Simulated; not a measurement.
**SnH5O2 radical (built from SMILES [O]O.[SnH4]): search for a transition state**

Aim: find the saddle point of a hydrogen abstraction that is to form H1–O3 and break H1–Sn2, prove it by its vibrations, and relax downhill on both sides to see what it joins.

Program: an electronic-structure code, Gaussian basis. Level of theory: PBE0-D4, def2-SVP first, then def2-TZVP. These are calculated values, not measurements.

143 further runs of the same task are left out: 143 set aside as unsound or not needed. Runs told in other sessions of the task aren't counted.

**1. The system as given**

The guess: 8 atoms, charge 0, spin multiplicity 2.

Atoms are counted from 1 here; the program's logs count them from 0.

Bond lengths: H1–O3 1.265 Å, Sn2–H5 1.754 Å, Sn2–H6 1.756 Å, Sn2–H7 1.762 Å, O3–O4 1.390 Å, O4–H8 0.967 Å. Angles: H5–Sn2–H6 103.3°, H5–Sn2–H7 102.6°, H6–Sn2–H7 103.3°, H1–O3–O4 103.9°, O3–O4–H8 104.3°.

As a file:

```
H    -0.75580   -0.63570   -0.71850
Sn    1.33190   -0.07000   -0.11880
O    -2.00080   -0.60760   -0.49680
O    -2.10520    0.01930    0.73920
H     1.53340    1.02130    1.23900
H     2.45780   -1.36930    0.23610
H     2.12070    0.80220   -1.43160
H    -2.58200    0.83970    0.55150
```

Distances that are to change: H1–O3 1.26 Å, H1–Sn2 2.24 Å.

**2. Relaxing the guess with the reacting distances held**

File hold/in.yaml:

```yaml
crystal:
  periodic: [false, false, false]
  atoms:
    - {symbol: H, position_ang: [-0.755800, -0.635700, -0.718500]}
    - {symbol: Sn, position_ang: [1.331900, -0.070000, -0.118800]}
    - {symbol: O, position_ang: [-2.000800, -0.607600, -0.496800]}
    - {symbol: O, position_ang: [-2.105200, 0.019300, 0.739200]}
    - {symbol: H, position_ang: [1.533400, 1.021300, 1.239000]}
    - {symbol: H, position_ang: [2.457800, -1.369300, 0.236100]}
    - {symbol: H, position_ang: [2.120700, 0.802200, -1.431600]}
    - {symbol: H, position_ang: [-2.582000, 0.839700, 0.551500]}
basis:
  gaussian: {orbitals: def2-SVP}
magnetization: {spin_polarized: true, initial_magnetization: 1}
hamiltonian: {xc: pbe0, dispersion: d4}
relax: {f_tol: 0.04, max_steps: 150, escape_saddle: false, constraints: [{distance: [0, 2]}, {distance: [0, 1]}]}
```

Run with:

```bash
$ dft run in.yaml --threads 4 --pin off --events-out ev --progress --plain --max-ram 9574MiB
```

The runs that follow: A starting Hessian; Saddle search in the small basis; Saddle search in triple zeta; Checking the order of the point; Relaxing after a step of 0.30 Å one way along the mode; Relaxing after a step of 0.30 Å the other way along the mode.

**Question.** What will these runs give? Wanted: imaginary mode; barrier from the start side; barrier from the end side; energy of the step; pairs that change; zero-point energy at the saddle.

The runs gave:

| quantity | value |
| --- | --- |
| imaginary mode | 1071i cm⁻¹ |
| barrier from the start side | 0.472 eV |
| barrier from the end side | 0.783 eV |
| energy of the step | -0.311 eV |
| pairs that change | H1–O3 formed, H1–Sn2 broken |
| zero-point energy at the saddle | 1.074 eV |

What this shows: The point has a single imaginary mode (1071i cm⁻¹), as a transition state must. The two relaxations end on the structures that were planned. At PBE0-D4/def2-TZVP the electronic barrier is 0.472 eV, about 18 kT at 298 K, and the step runs 0.311 eV downhill. The barrier is thin enough for tunnelling; the leading (Wigner) term alone is a factor of 2.1 at 298 K. A step off the saddle overshot and began above it in energy, so the link to its end is likely but not proven.

Cost: 151 of the runs behind this (inputs of 3 to 8 atoms) needed 0.2 s to 4.6 min of wall time each (median 2.1 s), on 4 threads of Arm Neoverse V1. Of these: PBE0-D4/def2-SVP (5 runs, 8 atoms), 1.2 to 45 s each; PBE0-D4/def2-TZVP relaxation (4 runs, 3 to 5 atoms), 1.6 to 2.6 s each; PBE0-D4/def2-TZVP vibrational analysis (7 runs, 3 to 8 atoms), 3.2 to 78 s each; PBE0-D4/def2-TZVP (2 runs, 8 atoms), 84 s to 2.4 min each. Each time covers all that its run computed. The hosts were shared, so the times are rough. The program was a development build.
